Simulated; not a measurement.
**interstitial Al in Si: molecular dynamics**

The plan is to see whether the interstitial stays in its void or moves on. The start is relaxed first. Runs: 180 steps of 3 fs at constant energy, with velocities drawn for 1200 K; 140 steps of 2 fs under a Nosé-Hoover thermostat at 840 K. The host cell (diamond) has 16 atoms; the extra atom is the last.

All numbers below are computed with an electronic-structure code (DFT PBE, plane waves, PAW, scalar-relativistic, collinear spin).

## (1) The system as given

The cell holds 17 atoms (AlSi16): a = 7.679 Å, b = 7.679 Å, c = 7.679 Å, α = 60.00°, β = 60.00°, γ = 60.00°.

The coordinates stand in the first input below.

## (2) Relaxing the start

File input.yaml:

```yaml
crystal:
  lattice:
    - [0.0, 5.43, 5.43]
    - [5.43, 0.0, 5.43]
    - [5.43, 5.43, 0.0]
  atoms:
    - { symbol: Si, position: [0.0, 0.0, 0.0] }
    - { symbol: Si, position: [0.125, 0.125, 0.125] }
    - { symbol: Si, position: [0.0, 0.0, 0.5] }
    - { symbol: Si, position: [0.125, 0.125, 0.625] }
    - { symbol: Si, position: [0.0, 0.5, 0.0] }
    - { symbol: Si, position: [0.125, 0.625, 0.125] }
    - { symbol: Si, position: [0.0, 0.5, 0.5] }
    - { symbol: Si, position: [0.125, 0.625, 0.625] }
    - { symbol: Si, position: [0.5, 0.0, 0.0] }
    - { symbol: Si, position: [0.625, 0.125, 0.125] }
    - { symbol: Si, position: [0.5, 0.0, 0.5] }
    - { symbol: Si, position: [0.625, 0.125, 0.625] }
    - { symbol: Si, position: [0.5, 0.5, 0.0] }
    - { symbol: Si, position: [0.625, 0.625, 0.125] }
    - { symbol: Si, position: [0.5, 0.5, 0.5] }
    - { symbol: Si, position: [0.625, 0.625, 0.625] }
    - { symbol: Al, position: [0.814513, 0.3170202, 0.3149644], spin: 1.0 }
magnetization:
  spin_polarized: true
basis:
  ecutwfc: 420.0
kpoints:
  mp_grid: { grid: [2, 2, 2] }
hamiltonian:
  xc: pbe
  pseudopotentials: { kind: paw, paw: { folder: soft_1 } }
scf:
  occupations: { method: fermi_dirac, width: 0.05 }
  lower_state_search: "off"
relax:
  f_tol: 0.08
  max_steps: 25
  adjacent_minimum: "off"
```

Launch:

```sh
$ dft run input.yaml --threads 1 --pin off --max-ram 3072MiB --backend cpu --events-out ev --progress --plain --runs-dir out
```

What it wrote (excerpt; [...] marks lines left out):

```text
Warning: RAYON_NUM_THREADS=1 ignored (pool sized by the plan → 1); use --threads N
[...]
Pseudopotentials: kind: paw
Pseudopotential: Si, paw, valence charge 4, recommended cutoff 420 eV (normal), <dir>
Pseudopotential: Al, paw, valence charge 3, recommended cutoff 420 eV (normal), <dir>
Functional definition: PBE
[...]
Crystal: 17 atoms, lattice volume = 320.206 Å³
Basis set: ecut = 420 eV, 6231 PW (Γ), exchange–correlation on 108×108×108 points (8 copies of the dense FFT grid, shifted against one another)
Bands: 51, of which v1, the nominal top of the filled ones, is band 34 counted from 1 (33 counted from 0)
Symmetry: 1 space group operations
Space group: P1 (ITA 1), of the structure as read, at distance tolerance 6.8e-5 Å
Magnetic group: BNS 1.1 (UNI 1), of the structure as read, at distance tolerance 6.8e-5 Å
k-points: 8
[...]
WARN: the starting moments were not kept: the SCF closed with an absolute magnetisation of 1.3e-3 μB, where they sum to 1 μB in size (1 site). That is at most 0.1 of that sum. Measured as dr2_m measures the in/out step, that magnetisation stands 2.8e-8 eV from none, at or under the [...]
relax step   1: F+E_penalty+E_count = -10704.62501231 eV  Δ(F+E_penalty+E_count) = +0.000e0 eV  max|allowed force component| = 2.632e0 eV/Å  Δτ_max = 0.0000 Å  (13 SCF iters, dr2 threshold 1.00e-4 eV, accepted)
[...]
Starting moments: Σ|m| = 1 μB on 1 of 17 sites; this step starts from the density that it was given
[...]
spin=Collinear: Kerker preconditioning applied to the charge; magnetization (m = ρ↑ − ρ↓) channel mixes plain (no charge-response kernel on spin).
[...]
SCF iter   4: F=—  HF=-10705.575801 eV  |F-HF|=—  |Δ(HF+E_count)|=   6.69e-5  Δρ=7.70e-5 (↑7.70e-5 ↓7.69e-5)  dr2=1.67e-4  dr2_m=1.30e-7  M=-0.001 μB ∫|m|=0.004 μB  β_m=0.91  ethr=2.24e-6  ⟨swp⟩=2.0  Hψ=1342  notcnv=0  defer=120
[...]
```

## (3) The log goes on: start relaxed

The log, continued:

```text
the starting moments were not kept: the SCF closed with an absolute magnetisation of 2.8e-3 μB, where they sum to 1 μB in size (1 site). That is at most 0.1 of that sum. Measured as dr2_m measures the in/out step, that magnetisation stands 2.1e-7 eV from none, at or under the dr2_threshold of 1.0e-4 eV: it is no larger than a step whose dr2_m would equal this threshold.
relax step   2: F+E_penalty+E_count = -10705.57579827 eV  Δ(F+E_penalty+E_count) = -9.508e-1 eV  max|allowed force component| = 1.081e0 eV/Å  Δτ_max = 0.1497 Å  (5 SCF iters, dr2 threshold 1.00e-4 eV, accepted)
preconditioner: auto → Resta (q_TF=auto, 2.102 Å⁻¹)  ε∞=5.5  [insulator: Δε(μ)=0.144 eV  Ē_g=7.972 eV  σ=0.050 eV  W_gap=0.61  n_scr=58 (ndim 8)  ℏωp=17.0 eV  f_vac=0.000  D(μ)=8.33/eV (n_scr^D=58)  ε∞_Penn≈5.5]
spin=Collinear: Resta preconditioning applied to the charge; magnetization (m = ρ↑ − ρ↓) channel mixes plain (no charge-response kernel on spin).
the starting moments were not kept: the SCF closed with an absolute magnetisation of 3.6e-3 μB, where they sum to 1 μB in size (1 site). That is at most 0.1 of that sum. Measured as dr2_m measures the in/out step, that magnetisation stands 3.0e-7 eV from none, at or under the dr2_threshold of 7.3e-5 eV: it is no larger than a step whose dr2_m would equal this threshold.
relax step   3: F+E_penalty+E_count = -10705.90536643 eV  Δ(F+E_penalty+E_count) = -3.296e-1 eV  max|allowed force component| = 2.951e-1 eV/Å  Δτ_max = 0.1546 Å  (8 SCF iters, dr2 threshold 7.30e-5 eV, accepted)
preconditioner: auto → Resta (q_TF=auto, 2.102 Å⁻¹)  ε∞=5.6  [insulator: Δε(μ)=0.231 eV  Ē_g=7.957 eV  σ=0.050 eV  W_gap=0.73  n_scr=58 (ndim 8)  ℏωp=17.0 eV  f_vac=0.000  D(μ)=5.16/eV (n_scr^D=26)  ε∞_Penn≈5.6]
spin=Collinear: Resta preconditioning applied to the charge; magnetization (m = ρ↑ − ρ↓) channel mixes plain (no charge-response kernel on spin).
the starting moments were not kept: the SCF closed with an absolute magnetisation of 2.1e-4 μB, where they sum to 1 μB in size (1 site). That is at most 0.1 of that sum. Measured as dr2_m measures the in/out step, that magnetisation stands 7.5e-10 eV from none, at or under the dr2_threshold of 6.5e-6 eV: it is no larger than a step whose dr2_m would equal this threshold.
relax step   4: F+E_penalty+E_count = -10706.07391383 eV  Δ(F+E_penalty+E_count) = -1.685e-1 eV  max|allowed force component| = 4.790e-1 eV/Å  Δτ_max = 0.2000 Å  (9 SCF iters, dr2 threshold 6.49e-6 eV, accepted)
preconditioner: auto → Resta (q_TF=auto, 2.102 Å⁻¹)  ε∞=5.6  [insulator: Δε(μ)=0.236 eV  Ē_g=7.962 eV  σ=0.050 eV  W_gap=0.62  n_scr=58 (ndim 8)  ℏωp=17.0 eV  f_vac=0.000  D(μ)=4.17/eV (n_scr^D=14)  ε∞_Penn≈5.6]
spin=Collinear: Resta preconditioning applied to the charge; magnetization (m = ρ↑ − ρ↓) channel mixes plain (no charge-response kernel on spin).
the starting moments were not kept: the SCF closed with an absolute magnetisation of 4.7e-4 μB, where they sum to 1 μB in size (1 site). That is at most 0.1 of that sum. Measured as dr2_m measures the in/out step, that magnetisation stands 3.9e-9 eV from none, at or under the dr2_threshold of 1.7e-5 eV: it is no larger than a step whose dr2_m would equal this threshold.
relax step   5: F+E_penalty+E_count = -10706.26365548 eV  Δ(F+E_penalty+E_count) = -1.897e-1 eV  max|allowed force component| = 3.850e-1 eV/Å  Δτ_max = 0.2000 Å  (7 SCF iters, dr2 threshold 1.71e-5 eV, accepted)
preconditioner: auto → Resta (q_TF=auto, 2.102 Å⁻¹)  ε∞=5.5  [insulator: Δε(μ)=0.191 eV  Ē_g=7.980 eV  σ=0.050 eV  W_gap=0.51  n_scr=58 (ndim 8)  ℏωp=17.0 eV  f_vac=0.000  D(μ)=3.57/eV (n_scr^D=14)  ε∞_Penn≈5.5]
spin=Collinear: Resta preconditioning applied to the charge; magnetization (m = ρ↑ − ρ↓) channel mixes plain (no charge-response kernel on spin).
the starting moments were not kept: the SCF closed with an absolute magnetisation of 2.2e-4 μB, where they sum to 1 μB in size (1 site). That is at most 0.1 of that sum. Measured as dr2_m measures the in/out step, that magnetisation stands 1.0e-9 eV from none, at or under the dr2_threshold of 9.6e-5 eV: it is no larger than a step whose dr2_m would equal this threshold.
relax step   6: F+E_penalty+E_count = -10706.44881723 eV  Δ(F+E_penalty+E_count) = -1.852e-1 eV  max|allowed force component| = 3.280e-1 eV/Å  Δτ_max = 0.2000 Å  (7 SCF iters, dr2 threshold 9.58e-5 eV, accepted)
preconditioner: auto → Kerker (q_TF=auto, 2.102 Å⁻¹)  [metal: Δε(μ)=0.183 eV  Ē_g=8.001 eV  σ=0.050 eV  W_gap=0.49  n_scr=58 (ndim 8)  ℏωp=17.0 eV  f_vac=0.000  D(μ)=3.38/eV (n_scr^D=14)]
spin=Collinear: Kerker preconditioning applied to the charge; magnetization (m = ρ↑ − ρ↓) channel mixes plain (no charge-response kernel on spin).
the starting moments were not kept: the SCF closed with an absolute magnetisation of 2.5e-4 μB, where they sum to 1 μB in size (1 site). That is at most 0.1 of that sum. Measured as dr2_m measures the in/out step, that magnetisation stands 1.1e-9 eV from none, at or under the dr2_threshold of 7.0e-5 eV: it is no larger than a step whose dr2_m would equal this threshold.
relax step   7: F+E_penalty+E_count = -10706.59631805 eV  Δ(F+E_penalty+E_count) = -1.475e-1 eV  max|allowed force component| = 1.346e-1 eV/Å  Δτ_max = 0.2000 Å  (6 SCF iters, dr2 threshold 6.95e-5 eV, accepted)
preconditioner: auto → Resta (q_TF=auto, 2.102 Å⁻¹)  ε∞=5.5  [insulator: Δε(μ)=0.216 eV  Ē_g=8.009 eV  σ=0.050 eV  W_gap=0.51  n_scr=58 (ndim 8)  ℏωp=17.0 eV  f_vac=0.000  D(μ)=3.31/eV (n_scr^D=14)  ε∞_Penn≈5.5]
spin=Collinear: Resta preconditioning applied to the charge; magnetization (m = ρ↑ − ρ↓) channel mixes plain (no charge-response kernel on spin).
the starting moments were not kept: the SCF closed with an absolute magnetisation of 3.3e-5 μB, where they sum to 1 μB in size (1 site). That is at most 0.1 of that sum. Measured as dr2_m measures the in/out step, that magnetisation stands 1.8e-11 eV from none, at or under the dr2_threshold of 1.0e-7 eV: it is no larger than a step whose dr2_m would equal this threshold.
relax step   8: F+E_penalty+E_count = -10706.64232467 eV  Δ(F+E_penalty+E_count) = -4.601e-2 eV  max|allowed force component| = 1.218e-2 eV/Å  Δτ_max = 0.1510 Å  (8 SCF iters, accepted)
Magnetization: -0.0000 μB (33.5000 up, 33.5000 down)
Absolute magnetization: 0.0000 μB (∫|ρ↑−ρ↓|, with the PAW one-centre terms)
Spin contamination: 0.0000 ħ² per cell (⟨S²⟩ above its minimum at these occupations)
Per-site moments (μB) at R_I (Å): [(-9.634667850402963e-8, 0.9603511099867522), (3.2468335614101376e-9, 0.969392079054048), (-3.192872441440498e-7, 0.9361546374908314), (-3.7010216274027925e-8, 0.9693868046566728), (-3.177552441621886e-7, 0.9361491936218113), (-4.079615196590094e-8, 0.9693694210851441), (4.417645796358991e-7, 0.9361292274024147), (7.725616602979117e-8, 0.9361292274024147), (1.0348774182988706e-7, 0.9602770348799582), (8.45966528467509e-8, 0.9602770348799582), (-1.0069988556058684e-7, 0.9603523883520481), (4.909390291353532e-11, 0.969391248735652), (-9.968994190587393e-8, 0.9603580131014449), (7.2693117580374854e-9, 0.9693877130065937), (-3.208790710363891e-7, 0.9361479831816459), (-3.1004917033637494e-8, 0.9693675888885744), (-2.390903740956683e-8, 1.0034374335544385)]
Free energy (F): -10706.642325 eV
[...]
Harris-Foulkes:  -10706.642325 eV  (|F-HF|=5.46e-11)
Internal energy: -10706.613992 eV  (E = F + TS)
E sigma→0 (E₀):  -10706.628159 eV
Entropy (-TS):   -0.028332 eV (-1.667 meV/atom)
Fermi energy:    7.291141 eV
--- Per-component energies (eV) ---
  E_band       = 111.620920
  E_kinetic    = 687.147560
  E_local      = -366.532622  (includes V_loc(G=0)·N_el)
  E_nonlocal   = 375.896630
  E_hartree    = 122.089771
  E_xc         = -945.479874
  E_vxc        = -799.172556  (∫ρ·V_xc dr)
  E_paw        = -8655.525098  (= ΣΔE_a)
  E_vpaw       = -29.898120  (= ΣTr[D̂ρ^β])
  E_aug_tail   = 0.000596  (compensation charges beyond the density's cutoff)
  E_ewald      = -1924.210956
  E_smearing   = -0.028332  (= −TS)
  E_closure    = -0.000000  (closes the sum)
  Σ components = -10706.642325   (vs F -10706.642325, Δ=0.00e0)
--- Forces (eV/Å), atoms counted from 1 ---
  atom   1  Si     0.00318208    -0.00431335    -0.00382346
  atom   2  Si    -0.00367822    -0.00231245    -0.00281252
  atom   3  Si    -0.00182599    -0.00364470    -0.00175436
  atom   4  Si    -0.00057414     0.00384609    -0.00069414
  atom   5  Si    -0.00233098    -0.00190483    -0.00384185
  atom   6  Si    -0.00025383    -0.00091617     0.00425403
  atom   7  Si     0.01167937     0.01217483     0.01176565
  atom   8  Si     0.00677232     0.00645012     0.00671365
  atom   9  Si    -0.00299124    -0.00330644    -0.00304572
  atom  10  Si    -0.00565838    -0.00564692    -0.00565544
  atom  11  Si    -0.00384177    -0.00444334     0.00323908
  atom  12  Si    -0.00281824    -0.00221431    -0.00367434
  atom  13  Si    -0.00442761     0.00348432    -0.00453249
  atom  14  Si    -0.00232484    -0.00366094    -0.00221905
  atom  15  Si    -0.00388811    -0.00201515    -0.00237128
  atom  16  Si     0.00434268    -0.00084077    -0.00029732
  atom  17  Al     0.00862980     0.00925705     0.00874229
  max |Σ_I F_I| component: 7.27e-6 eV/Å
--- Relaxed structure (8 steps of the walk, 8 accepted, 0 SCFs on fresh bases) ---
  F+E_penalty+E_count = -10706.64232467 eV   max|allowed force component| = 1.218e-2 eV/Å
  atoms:
    - { symbol: Si, position: [-0.006607806402528425, -0.002159233094986217, -0.0022594719790401847] }
    - { symbol: Si, position: [0.12357329388085075, 0.1201654894548373, 0.12001366957742401] }
    - { symbol: Si, position: [0.0011623294509355668, -0.017240598016140158, 0.50119308444086] }
    - { symbol: Si, position: [0.12294715800347289, 0.11977772222014504, 0.6229691065081151] }
    - { symbol: Si, position: [0.001169818875420503, 0.5013426794156666, -0.01737185982021791] }
    - { symbol: Si, position: [0.12294984475711729, 0.6230726392048005, 0.11968912196740161] }
    - { symbol: Si, position: [2.360213827479196e-5, 0.5001393855608439, 0.5000445650840853] }
    - { symbol: Si, position: [0.12065590909329715, 0.6208128338068806, 0.6206838692754344] }
    - { symbol: Si, position: [0.4983163137430945, -0.001526370709034025, -0.0016551033559548955] }
    - { symbol: Si, position: [0.6220842093896356, 0.12222268115855284, 0.12210951904706024] }
    - { symbol: Si, position: [0.49771788753735746, -0.0021602328163190243, 0.49341800482421067] }
    - { symbol: Si, position: [0.6199832961472314, 0.1201679064023693, 0.6236021818643049] }
    - { symbol: Si, position: [0.49771401905716833, 0.49353336835693856, -0.0022637397316539465] }
    - { symbol: Si, position: [0.6199949515850253, 0.6237322536962994, 0.12002805426278906] }
    - { symbol: Si, position: [0.48259966878851746, 0.5013442823598097, 0.501202454543211] }
    - { symbol: Si, position: [0.6196695026269013, 0.6230731089921894, 0.6229727957657512] }
    - { symbol: Al, position: [0.870559001328229, 0.3707222840071468, 0.37058814772621973] }
```

It took 2.3 min on 1 thread of Arm Neoverse V1, shared host; peak memory 0.66 GiB.

The steps of the relaxation:

| step | energy from step 1 (eV/cell) | largest force component (eV/Å) |
| --- | --- | --- |
| 1 | 0.0000 | 2.6321 |
| 2 | -0.9508 | 1.0807 |
| 3 | -1.2804 | 0.2951 |
| 4 | -1.4489 | 0.4789 |
| 5 | -1.6386 | 0.3850 |
| 6 | -1.8238 | 0.3280 |
| 7 | -1.9713 | 0.1346 |
| 8 | -2.0173 | 0.0122 |

Step 1 is the start.

Largest move: Al17, 1.04 Å.

(Continued in part 2 of 3.)
